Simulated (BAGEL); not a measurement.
# RI-MP2/cc-pVDZ (density fitting with qzvpp-jkfit) run of C2H4AlF (SMILES C=[CH][AlH][F])

Aim: the energy change on altering one bond length of C2H4AlF at RI-MP2/cc-pVDZ (density fitting with qzvpp-jkfit), from 2 runs. 

Program for the calculation: BAGEL 1.2.2.

4 further runs of the same task are left out: 4 set aside as unsound or not needed.

**1. The system as given**

The species is C2H4AlF (8 atoms), meant as a singlet with charge 0. SMILES: `C=[CH][AlH][F]`. The coordinates come from a PBE0-D4/def2-TZVP relaxation. This is one conformer, not always the lowest.

Bond lengths: C1–C2 1.336 Å, C2–Al3 1.926 Å, Al3–F4 1.652 Å, C1–H5 1.089 Å, C1–H6 1.089 Å, C2–H7 1.089 Å, Al3–H8 1.578 Å. Angles: C1–C2–Al3 117.9°, C2–Al3–F4 120.4°, C1–C2–H7 117.5°, Al3–C2–H7 124.6°, C2–C1–H5 121.9°, C2–C1–H6 123.0°, C2–Al3–H8 121.7°, F4–Al3–H8 117.9°, H5–C1–H6 115.1°.

**2. A single-point energy at RI-MP2/cc-pVDZ (density fitting with qzvpp-jkfit)**

The input, input.json:

```json
{ "bagel" : [

{
  "title" : "molecule",
  "basis" : "cc-pvdz.json",
  "df_basis" : "qzvpp-jkfit",
  "angstrom" : true,
  "geometry" : [
    { "atom" : "C", "xyz" : [    0.611900,    1.238300,   -0.082900 ] },
    { "atom" : "C", "xyz" : [   -0.207300,    0.389100,    0.543300 ] },
    { "atom" : "Al", "xyz" : [   -0.435800,   -1.365900,   -0.215900 ] },
    { "atom" : "F", "xyz" : [   -1.430800,   -2.467800,    0.507700 ] },
    { "atom" : "H", "xyz" : [    1.139800,    0.961500,   -0.994300 ] },
    { "atom" : "H", "xyz" : [    0.802500,    2.249300,    0.272800 ] },
    { "atom" : "H", "xyz" : [   -0.698800,    0.740100,    1.449200 ] },
    { "atom" : "H", "xyz" : [    0.310600,   -1.801800,   -1.535700 ] }
  ]
},
{ "title" : "hf" },
{ "title" : "mp2", "ncore" : 8 }

]}
```

The basis set cc-pVDZ is read from a file made from the Basis Set Exchange's data (not shown).

Started as:

```bash
$ BAGEL_NUM_THREADS=1 BAGEL input.json > input.out
```

Standard output:

```text
* using 1 threads per process

  ===============================================================
  ===============================================================

  *** Geometry ***

  { "atom" : "C", "xyz" : [      1.156323,      2.340048,     -0.156658 ] },
  { "atom" : "C", "xyz" : [     -0.391740,      0.735292,      1.026688 ] },
  { "atom" : "Al", "xyz" : [     -0.823543,     -2.581177,     -0.407992 ] },
  { "atom" : "F", "xyz" : [     -2.703820,     -4.663466,      0.959414 ] },
  { "atom" : "H", "xyz" : [      2.153910,      1.816972,     -1.878955 ] },
  { "atom" : "H", "xyz" : [      1.516505,      4.250561,      0.515517 ] },
  { "atom" : "H", "xyz" : [     -1.320541,      1.398586,      2.738591 ] },
  { "atom" : "H", "xyz" : [      0.586949,     -3.404909,     -2.902052 ] },

  Number of auxiliary basis functions:      427

  Since a DF basis is specified, we compute 2- and 3-index integrals:
    o Being stored without compression. Storage requirement is 0.022 GB

  Number of basis functions:       80
  Number of electrons      :       38

    * METHOD: MOLECULE                             0.15

  *** RHF ***

  === Nuclear Repulsion ===
   136.2234026908

      * DIIS with orbital gradients will be used.

  === RHF iteration (cc-pvdz.json) ===
      0       -419.26406008          0.01663021           0.04
      1       -419.41073861          0.00954174           0.04
      2       -419.47359123          0.00158993           0.04
      3       -419.47543760          0.00055142           0.04
      4       -419.47561232          0.00007282           0.04
      5       -419.47561786          0.00002766           0.04
      6       -419.47561841          0.00001330           0.04
      7       -419.47561855          0.00000496           0.04
      8       -419.47561857          0.00000173           0.04
      9       -419.47561858          0.00000040           0.04
     10       -419.47561858          0.00000013           0.04
     11       -419.47561858          0.00000006           0.04
     12       -419.47561858          0.00000001           0.04
     13       -419.47561858          0.00000001           0.04
    * SCF iteration converged.

    * Permanent dipole moment:
           (   -0.473160,    -0.801534,     0.172893) a.u.

    * METHOD: HF                                   0.69

  *** RHF ***

  === Nuclear Repulsion ===
   136.2234026908

      * DIIS with orbital gradients will be used.

  === RHF iteration (cc-pvdz.json) ===
      0       -419.47561858          0.00000000           0.04
    * SCF iteration converged.

    * Permanent dipole moment:
           (   -0.473160,    -0.801533,     0.172893) a.u.

  === DF-MP2 calculation ===

    * freezing 8 orbitals
    * 3-index integral transformation done
    * assembly done

      MP2 correlation energy:   -0.5148191435      0.03

      MP2 total energy:       -419.9904377206

    * METHOD: MP2                                  0.12

  ===============================================================
```

Run time: 1.1 s. Hardware: 1 thread of Arm Neoverse V2, shared host.

**3. The distorted shape at the same level**

The input, input.json:

```json
{ "bagel" : [

{
  "title" : "molecule",
  "basis" : "cc-pvdz.json",
  "df_basis" : "qzvpp-jkfit",
  "angstrom" : true,
  "geometry" : [
    { "atom" : "C", "xyz" : [    1.005103,    0.957498,   -0.807626 ] },
    { "atom" : "C", "xyz" : [    0.185903,    0.108298,   -0.181426 ] },
    { "atom" : "Al", "xyz" : [   -0.042597,   -1.646702,   -0.940626 ] },
    { "atom" : "F", "xyz" : [   -1.037597,   -2.748602,   -0.217026 ] },
    { "atom" : "H", "xyz" : [    1.533003,    0.680698,   -1.719026 ] },
    { "atom" : "H", "xyz" : [    1.195703,    1.968498,   -0.451926 ] },
    { "atom" : "H", "xyz" : [   -0.698800,    0.740100,    1.449200 ] },
    { "atom" : "H", "xyz" : [    0.703803,   -2.082602,   -2.260426 ] }
  ]
},
{
  "title" : "hf"
},
{
  "title" : "mp2",
  "ncore" : 8
}

]}
```

The basis set cc-pVDZ is read from a file made from the Basis Set Exchange's data (not shown).

Started as:

```bash
$ BAGEL_NUM_THREADS=1 BAGEL input.json > input.out
```

Standard output:

```text
* using 1 threads per process

  ===============================================================
  ===============================================================

  *** Geometry ***

  { "atom" : "C", "xyz" : [      1.899369,      1.809409,     -1.526192 ] },
  { "atom" : "C", "xyz" : [      0.351306,      0.204654,     -0.342845 ] },
  { "atom" : "Al", "xyz" : [     -0.080497,     -3.111816,     -1.777526 ] },
  { "atom" : "F", "xyz" : [     -1.960774,     -5.194105,     -0.410120 ] },
  { "atom" : "H", "xyz" : [      2.896956,      1.286333,     -3.248488 ] },
  { "atom" : "H", "xyz" : [      2.259551,      3.719922,     -0.854016 ] },
  { "atom" : "H", "xyz" : [     -1.320541,      1.398586,      2.738591 ] },
  { "atom" : "H", "xyz" : [      1.329995,     -3.935547,     -4.271586 ] },

  Number of auxiliary basis functions:      427

  Since a DF basis is specified, we compute 2- and 3-index integrals:
    o Being stored without compression. Storage requirement is 0.022 GB

  Number of basis functions:       80
  Number of electrons      :       38

    * METHOD: MOLECULE                             0.15

  *** RHF ***

  === Nuclear Repulsion ===
   133.7064492250

      * DIIS with orbital gradients will be used.

  === RHF iteration (cc-pvdz.json) ===
      0       -419.11316976          0.01655047           0.04
      1       -419.26125566          0.00997317           0.04
      2       -419.32924433          0.00168374           0.04
      3       -419.33176883          0.00057737           0.04
      4       -419.33200296          0.00017735           0.04
      5       -419.33204654          0.00005858           0.04
      6       -419.33205007          0.00002802           0.04
      7       -419.33205057          0.00000933           0.04
      8       -419.33205066          0.00000356           0.04
      9       -419.33205067          0.00000079           0.04
     10       -419.33205067          0.00000034           0.04
     11       -419.33205067          0.00000014           0.04
     12       -419.33205067          0.00000005           0.04
     13       -419.33205067          0.00000002           0.04
     14       -419.33205067          0.00000001           0.04
     15       -419.33205067          0.00000000           0.04
    * SCF iteration converged.

    * Permanent dipole moment:
           (   -0.785757,    -0.635228,     0.713966) a.u.

    * METHOD: HF                                   0.75

  *** RHF ***

  === Nuclear Repulsion ===
   133.7064492250

      * DIIS with orbital gradients will be used.

  === RHF iteration (cc-pvdz.json) ===
      0       -419.33205067          0.00000000           0.04
    * SCF iteration converged.

    * Permanent dipole moment:
           (   -0.785758,    -0.635228,     0.713967) a.u.

  === DF-MP2 calculation ===

    * freezing 8 orbitals
    * 3-index integral transformation done
    * assembly done

      MP2 correlation energy:   -0.5300399907      0.03

      MP2 total energy:       -419.8620906598

    * METHOD: MP2                                  0.12

  ===============================================================
```

Wall time 1.1 s (1 thread of Arm Neoverse V2, shared host).

**4. Outcome**

At RI-MP2/cc-pVDZ (density fitting with qzvpp-jkfit), 8 core orbitals frozen:

```
                                                         quantity          value
                                        first shape: total energy  -419.99044 Eh
         first shape: correlation energy (8 core orbitals frozen)     -514.8 mEh
                                    distorted shape: total energy  -419.86209 Eh
     distorted shape: correlation energy (8 core orbitals frozen)     -530.0 mEh
energy change with the C2–H7 bond stretched from 1.089 to 1.960 Å       3.493 eV
```

What this shows: With the C2–H7 bond stretched from 1.089 to 1.960 Å the energy rises by 3.49 eV (337 kJ/mol). The first shape isn't relaxed at this level, so the change isn't measured from a minimum.
